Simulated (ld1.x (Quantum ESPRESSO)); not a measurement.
# A TM potential for holmium, from input to tests

Aim: build the potential from the settings below, then test how well it stands in for the atom: other configurations, scattering, ghost states and the plane-wave cutoff that it needs.

Program: ld1.x (Quantum ESPRESSO) 7.5. Reference atom: PBE, scalar-relativistic, spherical and spin-unpolarised. All values are calculated.

## (1) The design

The settings as typed:

| Item | Value |
| --- | --- |
| element | holmium (Ho, Z = 67) |
| type | norm-conserving Troullier–Martins (Kleinman–Bylander form) |
| frozen core | [Xe] |
| valence charge | 13 |
| reference configuration | 4f10 5d1 6s2 6p0 |
| partial waves | 6s (bound): rc 2.30 bohr; 6p (bound, empty): rc 4.00 bohr; 5d (bound): rc 3.10 bohr; 4f (bound): rc 1.05 bohr |
| local potential | the f channel |
| core correction | not asked for |

## (2) The generation run

Ho.in

```
 &input
   title='Ho', zed=67., rel=1, dft='PBE', iswitch=3,
   config='[Xe] 4f10 5d1 6s2 6p0',
   nld=4, rlderiv=4.35, eminld=-3.0, emaxld=5.0, deld=0.02
 /
 &inputp
   pseudotype=2, tm=.true., lloc=3,
   nlcc=.false.,
   file_pseudopw='Ho.UPF', file_wfcaegen='ae.wfc', file_wfcncgen='nc.wfc', file_beta='beta', file_chi='chi'
 /
4
6S  1  0   2.00   0.00  2.30  2.30  0.0
6P  2  1   0.00   0.00  4.00  4.00  0.0
5D  3  2   1.00   0.00  3.10  3.10  0.0
4F  4  3  10.00   0.00  1.05  1.05  0.0
 &test
   configts(1)='4f10 5d1 6s2 6p0'
 /
```

Run with:

```sh
ld1.x < Ho.in > Ho.out
```

Output in Ho.out (without the banner and most projector matrices):

```text
     Program LD1 v.7.5
     --------------------------- All-electron run ----------------------------

     Ho
     scalar relativistic calculation

     atomic number is 67.00
     dft =PBE   lsd =0 sic =0 latt =0  beta=0.20 tr2=1.0E-14
     Exchange-correlation= PBE
                           (   1   4   3   4   0   0   0)
     mesh =1265 r(mesh) =  99.01857 a.u. xmin = -7.00 dx = 0.01250
     1 Ry =  13.60569312 eV, c = 137.03599908

     n l     nl                  e(Ry)          e(Ha)          e(eV)
     1 0     1S 1( 2.00)     -4079.7304     -2039.8652    -55507.5593
     2 0     2S 1( 2.00)      -682.8328      -341.4164     -9290.4134
     2 1     2P 1( 6.00)      -604.9289      -302.4644     -8230.4766
     3 0     3S 1( 2.00)      -152.9671       -76.4836     -2081.2237
     3 1     3P 1( 6.00)      -129.1660       -64.5830     -1757.3929
     4 0     4S 1( 2.00)       -30.6541       -15.3270      -417.0697
     4 1     4P 1( 6.00)       -22.8133       -11.4067      -310.3913
     3 2     3D 1(10.00)       -98.9853       -49.4927     -1346.7642
     5 0     5S 1( 2.00)        -3.9990        -1.9995       -54.4088
     5 1     5P 1( 6.00)        -2.1413        -1.0706       -29.1337
     4 2     4D 1(10.00)       -12.2248        -6.1124      -166.3266
     4 3     4F 1(10.00)        -0.6878        -0.3439        -9.3576
     5 2     5D 1( 1.00)        -0.1616        -0.0808        -2.1989
     6 0     6S 1( 2.00)        -0.3188        -0.1594        -4.3375
     6 1     6P 1( 0.00)        -0.0979        -0.0490        -1.3323

     final scf error:  6.5E-15 reached in  26 iterations

     Etot =  -25232.365668 Ry,  -12616.182834 Ha, -343303.824040 eV

     Ekin =   27292.049690 Ry,   13646.024845 Ha,  371327.252785 eV
     Encl =  -61808.566563 Ry,  -30904.283282 Ha, -840948.389033 eV
     Eh   =    9823.892447 Ry,    4911.946224 Ha,  133660.865908 eV
     Exc  =    -539.741242 Ry,    -269.870621 Ha,   -7343.553700 eV

     normalization and overlap integrals

     s(1S/1S) =  1.000000  <r> =   0.0207  <r2> =    0.0006  r(max) =   0.0132
     s(2S/2S) =  1.000000  <r> =   0.0881  <r2> =    0.0092  r(max) =   0.0749
     s(2P/2P) =  1.000000  <r> =   0.0781  <r2> =    0.0074  r(max) =   0.0605
     s(3S/3S) =  1.000000  <r> =   0.2299  <r2> =    0.0604  r(max) =   0.2113
     s(3P/3P) =  1.000000  <r> =   0.2289  <r2> =    0.0607  r(max) =   0.2086
     s(4S/4S) =  1.000000  <r> =   0.5183  <r2> =    0.3032  r(max) =   0.4821
     s(4P/4P) =  1.000000  <r> =   0.5493  <r2> =    0.3432  r(max) =   0.5068
     s(3D/3D) =  1.000000  <r> =   0.2079  <r2> =    0.0507  r(max) =   0.1687
     s(5S/5S) =  1.000000  <r> =   1.2584  <r2> =    1.7826  r(max) =   1.1278
     s(5P/5P) =  1.000000  <r> =   1.4840  <r2> =    2.5069  r(max) =   1.2780
     s(4D/4D) =  1.000000  <r> =   0.5944  <r2> =    0.4100  r(max) =   0.5196
     s(4F/4F) =  1.000000  <r> =   0.7963  <r2> =    0.8399  r(max) =   0.5196
     s(5D/5D) =  1.000000  <r> =   2.8611  <r2> =   10.3177  r(max) =   1.9066
     s(6S/6S) =  1.000000  <r> =   3.8367  <r2> =   16.7709  r(max) =   3.2635
     s(6P/6P) =  1.000000  <r> =   5.5284  <r2> =   35.4447  r(max) =   4.4607

     ------------------------ End of All-electron run ------------------------

     --------------------- Generating NC pseudopotential ---------------------

      Generating local pot.: lloc=3, matching radius rcloc =   1.0500

      Wfc   6S  rcut= 2.329  Using Troullier-Martins method

      Wfc   6P  rcut= 4.036  Using Troullier-Martins method

      Wfc   5D  rcut= 3.066  Using Troullier-Martins method

     ------------------- End of pseudopotential generation -------------------

     [... the all-electron block is printed once more ...]


     Computing logarithmic derivative in   4.32355
     Computing logarithmic derivative in   4.32355
     Computing the partial wave expansion
     R is outside the sphere for l=    0 j= 0.00
     R is outside the sphere for l=    1 j= 0.00
     R is outside the sphere for l=    2 j= 0.00
       no projector for channel:   3

     ---------------------- Testing the pseudopotential ----------------------

     Ho
     scalar relativistic calculation

     atomic number is 67.00   valence charge is 13.00
     dft =PBE   lsd =0 sic =0 latt =0  beta=0.20 tr2=1.0E-14
     mesh =1265 r(mesh) =  99.01857 xmin = -7.00 dx = 0.01250

     n l     nl             e AE (Ry)        e PS (Ry)    De AE-PS (Ry)
     4 3     4F   1(10.00)       -0.68777       -0.68774       -0.00003
     3 2     5D   1( 1.00)       -0.16162       -0.16162        0.00000
     1 0     6S   1( 2.00)       -0.31880       -0.31880       -0.00000
     2 1     6P   1( 0.00)       -0.09792       -0.09792       -0.00000

     eps = 5.8E-15  iter = 45

     Etot =  -25232.365668 Ry,  -12616.182834 Ha, -343303.824040 eV
     Etotps =  -138.822696 Ry,     -69.411348 Ha,   -1888.778996 eV

     Ekin =     379.333409 Ry,     189.666705 Ha,    5161.093957 eV
     Encl =    -636.887714 Ry,    -318.443857 Ha,   -8665.298793 eV
     Ehrt =     137.223134 Ry,      68.611567 Ha,    1867.015856 eV
     Ecxc =     -20.622763 Ry,     -10.311382 Ha,    -280.586989 eV
     Epseu=       2.131238 Ry,       1.065619 Ha,      28.996974 eV

     ---------------------- End of pseudopotential test ----------------------
```

Run time: 5 s. Hardware: 1 thread of Neoverse-V1, shared host. This counts the later configuration tests of the new file too.

Partial waves on a coarse radial grid (AE all-electron, PS pseudo):

| r (bohr) | 4f AE | 4f PS |
| --- | --- | --- |
| 0.200 | 0.4682 | 0.1524 |
| 0.400 | 1.0587 | 0.9811 |
| 0.600 | 1.1112 | 1.2459 |
| 0.800 | 0.9492 | 0.9720 |
| 1.000 | 0.7614 | 0.7614 |
| 1.200 | 0.5991 | 0.5991 |
| 1.400 | 0.4689 | 0.4689 |
| 1.600 | 0.3670 | 0.3670 |
| 1.800 | 0.2882 | 0.2882 |
| 2.000 | 0.2273 | 0.2273 |
| 2.200 | 0.1802 | 0.1802 |
| 2.400 | 0.1437 | 0.1437 |
| 2.600 | 0.1153 | 0.1153 |
| 2.800 | 0.0930 | 0.0930 |
| 3.000 | 0.0754 | 0.0754 |
| 3.200 | 0.0615 | 0.0615 |
| 3.400 | 0.0503 | 0.0503 |
| 3.600 | 0.0413 | 0.0413 |
| 3.800 | 0.0340 | 0.0340 |
| 4.000 | 0.0281 | 0.0281 |
| 4.200 | 0.0232 | 0.0232 |
| 4.400 | 0.0192 | 0.0192 |
| 4.600 | 0.0159 | 0.0159 |
| 4.800 | 0.0132 | 0.0132 |
| 5.000 | 0.0110 | 0.0110 |
| 5.200 | 0.0091 | 0.0091 |

## (3) Configuration tests

Ho.test.in

```
 &input
   title='Ho', zed=67., rel=1, dft='PBE', iswitch=2,
   config='[Xe] 4f10 5d1 6s2 6p0'
 /
 &test
   file_pseudo='Ho.UPF', nconf=8,
   configts(1)='4f10 5d1 6s2 6p0',
   configts(2)='4f11 5d0 6s2 6p0',
   configts(3)='4f11 5d0 6s1 6p0',
   configts(4)='4f11 5d0 6s0 6p0',
   configts(5)='4f10 5d1 6s1 6p0',
   configts(6)='4f9 5d0 6s0 6p0',
   configts(7)='4f12 5d0 6s0 6p0',
   configts(8)='4f10 5d0 6s2 6p0'
 /
```

Run with:

```sh
ld1.x < Ho.test.in > Ho.test.out
```

Ho.test.out, the pseudopotential blocks, each with the warnings that came before it:

```text
     ---------------------- Testing the pseudopotential ----------------------

     Ho
     scalar relativistic calculation

     atomic number is 67.00   valence charge is 13.00
     dft =PBE   lsd =0 sic =0 latt =0  beta=0.20 tr2=1.0E-14
     mesh =1265 r(mesh) =  99.01857 xmin = -7.00 dx = 0.01250

     n l     nl             e AE (Ry)        e PS (Ry)    De AE-PS (Ry)
     4 3     4F   1(10.00)       -0.68777       -0.68774       -0.00003
     3 2     5D   1( 1.00)       -0.16162       -0.16162        0.00000
     1 0     6S   1( 2.00)       -0.31880       -0.31880       -0.00000
     2 1     6P   1( 0.00)       -0.09792       -0.09792       -0.00000

     eps = 2.0E-15  iter = 49

     Etot =  -25232.365668 Ry,  -12616.182834 Ha, -343303.824040 eV
     Etotps =  -138.822696 Ry,     -69.411348 Ha,   -1888.778997 eV

     Ekin =     379.333409 Ry,     189.666705 Ha,    5161.093954 eV
     Encl =    -636.887714 Ry,    -318.443857 Ha,   -8665.298791 eV
     Ehrt =     137.223134 Ry,      68.611567 Ha,    1867.015856 eV
     Ecxc =     -20.622763 Ry,     -10.311382 Ha,    -280.586989 eV
     Epseu=       2.131238 Ry,       1.065619 Ha,      28.996974 eV

     ---------------------- End of pseudopotential test ----------------------

     Warning: convergence not achieved
     Warning: n=1, l=0 expected 0 nodes, found 1
     Warning: n=2, l=1 expected 0 nodes, found 4
     Warning: n=3, l=2 expected 0 nodes, found 3
     ---------------------- Testing the pseudopotential ----------------------

     Ho
     [...]
     n l     nl             e AE (Ry)        e PS (Ry)    De AE-PS (Ry)
     4 3     4F   1(11.00)       -0.23094       -0.00000       -0.23094  !
     3 2     5D   1( 0.00)       -0.07655       -0.07655        0.00000
     1 0     6S   1( 2.00)       -0.27842       -0.27842        0.00000
     2 1     6P   1( 0.00)       -0.08425       -0.08425        0.00000

     eps = 7.1E-01  iter =201

     Etot =  -25232.704068 Ry,  -12616.352034 Ha, -343308.428208 eV
     Etotps =   -39.980575 Ry,     -19.990288 Ha,    -543.963439 eV
     dEtot_ae =      -0.338400 Ry
     dEtot_ps =      98.842120 Ry,   Delta E=     -99.180521 Ry

     [...]
     ---------------------- End of pseudopotential test ----------------------

     Warning: convergence not achieved
     ---------------------- Testing the pseudopotential ----------------------

     Ho
     [...]
     n l     nl             e AE (Ry)        e PS (Ry)    De AE-PS (Ry)
     4 3     4F   1(11.00)       -0.70925       -0.00000       -0.70925  !
     3 2     5D   1( 0.00)       -0.49731       -0.49731        0.00000
     1 0     6S   1( 1.00)       -0.65789       -0.53063       -0.12725  !
     2 1     6P   1( 0.00)       -0.40079       -0.40079        0.00000

     eps = 9.9E-03  iter =201

     Etot =  -25232.240386 Ry,  -12616.120193 Ha, -343302.119493 eV
     Etotps =   -42.067842 Ry,     -21.033921 Ha,    -572.362146 eV
     dEtot_ae =       0.125282 Ry
     dEtot_ps =      96.754854 Ry,   Delta E=     -96.629572 Ry

     [...]
     ---------------------- End of pseudopotential test ----------------------

     ---------------------- Testing the pseudopotential ----------------------

     Ho
     [...]
     n l     nl             e AE (Ry)        e PS (Ry)    De AE-PS (Ry)
     4 3     4F   1(11.00)       -1.26996       -1.17186       -0.09810  !
     3 2     5D   1( 0.00)       -0.99377       -0.94859       -0.04518  !
     1 0     6S   1( 0.00)       -1.08035       -1.03148       -0.04887  !
     2 1     6P   1( 0.00)       -0.75086       -0.72919       -0.02168  !

     eps = 1.5E-15  iter = 22

     Etot =  -25231.372311 Ry,  -12615.686156 Ha, -343290.308738 eV
     Etotps =  -137.818469 Ry,     -68.909235 Ha,   -1875.115796 eV
     dEtot_ae =       0.993356 Ry
     dEtot_ps =       1.004227 Ry,   Delta E=      -0.010870 Ry

     [...]
     ---------------------- End of pseudopotential test ----------------------

     ---------------------- Testing the pseudopotential ----------------------

     Ho
     [...]
     n l     nl             e AE (Ry)        e PS (Ry)    De AE-PS (Ry)
     4 3     4F   1(10.00)       -1.16614       -1.15754       -0.00860  !
     3 2     5D   1( 1.00)       -0.60243       -0.59836       -0.00407
     1 0     6S   1( 1.00)       -0.71046       -0.70533       -0.00512  !
     2 1     6P   1( 0.00)       -0.43038       -0.42789       -0.00249

     eps = 6.1E-15  iter = 37

     Etot =  -25231.855500 Ry,  -12615.927750 Ha, -343296.882852 eV
     Etotps =  -138.314086 Ry,     -69.157043 Ha,   -1881.859002 eV
     dEtot_ae =       0.510168 Ry
     dEtot_ps =       0.508610 Ry,   Delta E=       0.001558 Ry

     [...]
     ---------------------- End of pseudopotential test ----------------------

     ---------------------- Testing the pseudopotential ----------------------

     Ho
     [...]
     n l     nl             e AE (Ry)        e PS (Ry)    De AE-PS (Ry)
     4 3     4F   1( 9.00)       -4.08952       -4.36091        0.27139  !
     3 2     5D   1( 0.00)       -2.79219       -3.16326        0.37107  !
     1 0     6S   1( 0.00)       -2.43882       -2.43882        0.00000
     2 1     6P   1( 0.00)       -1.92370       -1.92370        0.00000

     eps = 2.7E-16  iter = 12

     Etot =  -25226.141703 Ry,  -12613.070851 Ha, -343219.142688 eV
     Etotps =  -132.487170 Ry,     -66.243585 Ha,   -1802.579782 eV
     dEtot_ae =       6.223965 Ry
     dEtot_ps =       6.335525 Ry,   Delta E=      -0.111561 Ry

     [...]
     ---------------------- End of pseudopotential test ----------------------

     Warning: convergence not achieved
     ---------------------- Testing the pseudopotential ----------------------

     Ho
     [...]
     n l     nl             e AE (Ry)        e PS (Ry)    De AE-PS (Ry)
     4 3     4F   1(12.00)       -0.27078       -0.00000       -0.27078  !
     3 2     5D   1( 0.00)       -0.34429       -0.34429        0.00000
     1 0     6S   1( 0.00)       -0.55637       -0.55637        0.00000
     2 1     6P   1( 0.00)       -0.33202       -0.33202        0.00000

     eps = 7.7E-02  iter =201

     Etot =  -25232.108273 Ry,  -12616.054136 Ha, -343300.322005 eV
     Etotps =   -45.169615 Ry,     -22.584807 Ha,    -614.563914 eV
     dEtot_ae =       0.257395 Ry
     dEtot_ps =      93.653081 Ry,   Delta E=     -93.395686 Ry

     [...]
     ---------------------- End of pseudopotential test ----------------------

     ---------------------- Testing the pseudopotential ----------------------

     Ho
     [...]
     n l     nl             e AE (Ry)        e PS (Ry)    De AE-PS (Ry)
     4 3     4F   1(10.00)       -1.33333       -1.28247       -0.05086  !
     3 2     5D   1( 0.00)       -0.70785       -0.67490       -0.03295  !
     1 0     6S   1( 2.00)       -0.77657       -0.76658       -0.00999  !
     2 1     6P   1( 0.00)       -0.47498       -0.46689       -0.00809  !

     eps = 8.4E-15  iter = 43

     Etot =  -25231.944344 Ry,  -12615.972172 Ha, -343298.091635 eV
     Etotps =  -138.412846 Ry,     -69.206423 Ha,   -1883.202706 eV
     dEtot_ae =       0.421324 Ry
     dEtot_ps =       0.409850 Ry,   Delta E=       0.011474 Ry

     [...]
     ---------------------- End of pseudopotential test ----------------------
```

3 tests gave no usable energy difference (4f11 5d0 6s2 6p0; 4f11 5d0 6s1 6p0; 4f12 5d0 6s0 6p0).

Energies count from the reference configuration 4f10 5d1 6s2 6p0; the error is all-electron less pseudo.

| valence configuration | charge | ΔE all-electron (eV) | error AE − PS (meV) |
| --- | --- | --- | --- |
| 4f11 5d0 6s0 6p0 | +2 | 13.515 | -148 |
| 4f10 5d1 6s1 6p0 | +1 | 6.941 | +21 |
| 4f9 5d0 6s0 6p0 | +4 | 84.681 | -1518 |
| 4f10 5d0 6s2 6p0 | +1 | 5.732 | +156 |

## (4) Logarithmic derivatives

Taken from the files of the generation run. The phase is arctan(r·u′/u) with u = r·R, unwrapped, with energies in Ry. A pole is an energy at which the radial function vanishes at the test radius. The pseudo phase is shifted by a multiple of π to meet the all-electron one at the reference energy. Levels narrower than the energy grid can be missing from the poles. The last column is the largest difference on the grid between −1 and +1 Ry.

```tsv
channel	radius (bohr)	reference (Ry)	poles AE	poles PS	window around the reference with phases within 0.05 rad (Ry)	largest difference near zero (rad)
s	4.32	-0.32	0.14, 3.13	0.04, 0.34, 3.69	below 0.0	3.078
p	4.32	-0.10	-2.13, 0.78, 4.00	0.68, 2.22	-2.1 to 0.8	0.048
d	4.32	-0.16	-0.02, 2.03	-0.02, 2.05	below 3.3	0.025
f	4.32	-0.69	-0.69, 1.56, 4.07	-0.69, 1.57, 4.13	below 2.5	0.005
```

Phases (rad) along the scan:

```
E (Ry)    s AE    s PS    p AE     p PS
 -3.00   1.426   1.426   1.429   -1.712
 -2.52   1.410   1.409   1.413   -1.727
 -2.04   1.386   1.385  -1.737   -1.747
 -1.56   1.347   1.346  -1.775   -1.778
 -1.08   1.263   1.261  -1.831   -1.834
 -0.60   0.860   0.853  -1.968   -1.971
 -0.12  -1.378  -1.389  -2.892   -2.893
  0.36  -1.652  -4.724  -4.516   -4.531
  0.84  -1.824  -4.876  -4.729   -4.777
  1.32  -2.492  -5.112  -4.850   -5.299
  1.80  -4.327  -6.650  -5.071   -7.711
  2.28  -4.584  -7.589  -6.774   -7.866
  2.76  -4.670  -7.745  -7.630   -7.958
  3.24  -4.723  -7.813  -7.766   -8.122
  3.72  -4.770  -7.856  -7.828   -9.470
  4.20  -4.830  -7.894  -7.871  -10.742
  4.68  -4.959  -7.937  -7.913  -10.889
```

## (5) Cutoff and ghost test in a Bessel basis

This step uses the generator's waves and projectors in a separate script. Basis: spherical Bessel functions vanishing at 20 bohr, q² up to the cutoff; potential fixed at the reference.

All-electron valence levels (Ry): 6s -0.3188, 6p -0.0979, 5d -0.1616, 4f -0.6878. The lowest levels of each channel (Ry) by cutoff; the last column sums, over occupied levels, occupation times the distance from the level at 400 Ry. A positive value at high cutoff is not a bound level.

```
cutoff (Ry)      s #1      s #2     s #3      p #1     p #2     p #3      d #1     d #2     f #1  Σ f·Δε (mRy)
          8   -6.2967   -0.2903   0.0007   -2.6629  -0.0979   0.0448   -0.1022   0.0541   0.0970        7960.1
         15  -14.9130   -0.3176  -0.0018   -9.5212  -0.0979   0.0448   -0.1579   0.0495   0.0970        7849.8
         25  -22.9946   -0.7653  -0.3182  -18.6953  -0.0979   0.0447   -0.1616   0.0492   0.0970        7844.8
         40  -33.9173   -2.9797  -0.3185  -30.6765  -0.0979   0.0421   -0.1616   0.0492   0.0970        7844.0
         55  -41.3547   -4.9606  -0.3187  -40.2463  -0.7603  -0.0979   -0.1616   0.0492   0.0970        7843.8
         90  -51.1033   -9.3735  -0.3188  -51.8235  -2.4145  -0.0979   -3.8861  -0.1616   0.0970        7843.4
        120  -54.6337  -11.9077  -0.3188  -55.6773  -3.9340  -0.0979   -8.9265  -0.1616   0.0970        7843.2
        180  -56.3535  -14.2809  -0.3188  -57.2069  -5.8163  -0.0979  -13.5270  -0.1616  -0.2498        4375.1
        260  -56.4266  -14.7292  -0.3188  -57.3137  -6.3750  -0.0979  -14.4032  -0.1616  -0.6678         195.7
        400  -56.4342  -14.7395  -0.3188  -57.3180  -6.3899  -0.0979  -14.4277  -0.1616  -0.6874           0.0
```

The sum stays within 10 mRy only somewhere over 300 Ry and within 1 mRy only somewhere over 300 Ry. The sum leaves out empty levels, which can need more. Ghost test: ghost states, bound below the all-electron valence or empty levels of the same l: p at -779.9 eV, s at -767.8 eV, s at -200.5 eV, d at -196.3 eV, p at -86.9 eV.

## (6) Results

| quantity | value |
| --- | --- |
| cutoffs for 10 and 1 mRy, occupied levels | over 300 Ry and over 300 Ry |
| bound ghosts | p at -779.85 eV, s at -767.83 eV, s at -200.54 eV, d at -196.30 eV and 1 more |
| largest test error (AE − PS) | -1518 meV, for 4f9 5d0 6s0 6p0 (3 tests unsolved) |
| largest phase difference near zero energy, channels read | 3.078 rad |

What this shows: It has a bound ghost (p, s, d), a state that the atom doesn't have, and that rules the file out. By total energies transferability is poor: the largest error is 1518 meV on 84.7 eV, for 4f9 5d0 6s0 6p0. That test lies far up in energy; among those under 40 eV, nearer to bonding, the largest error is 156 meV. Of the tests 3 gave no usable energy difference, which is a warning in itself. It counts as very hard, with over 300 Ry needed at the looser tolerance. The slowest occupied level is 4f: taken alone it needs over 300 Ry to come within 1 mRy, against 18 Ry for 6s. Near zero energy the largest phase difference among the channels read is 3.08 rad, in the s channel. A step near π is an extra or missing state, not a misfit of shape.
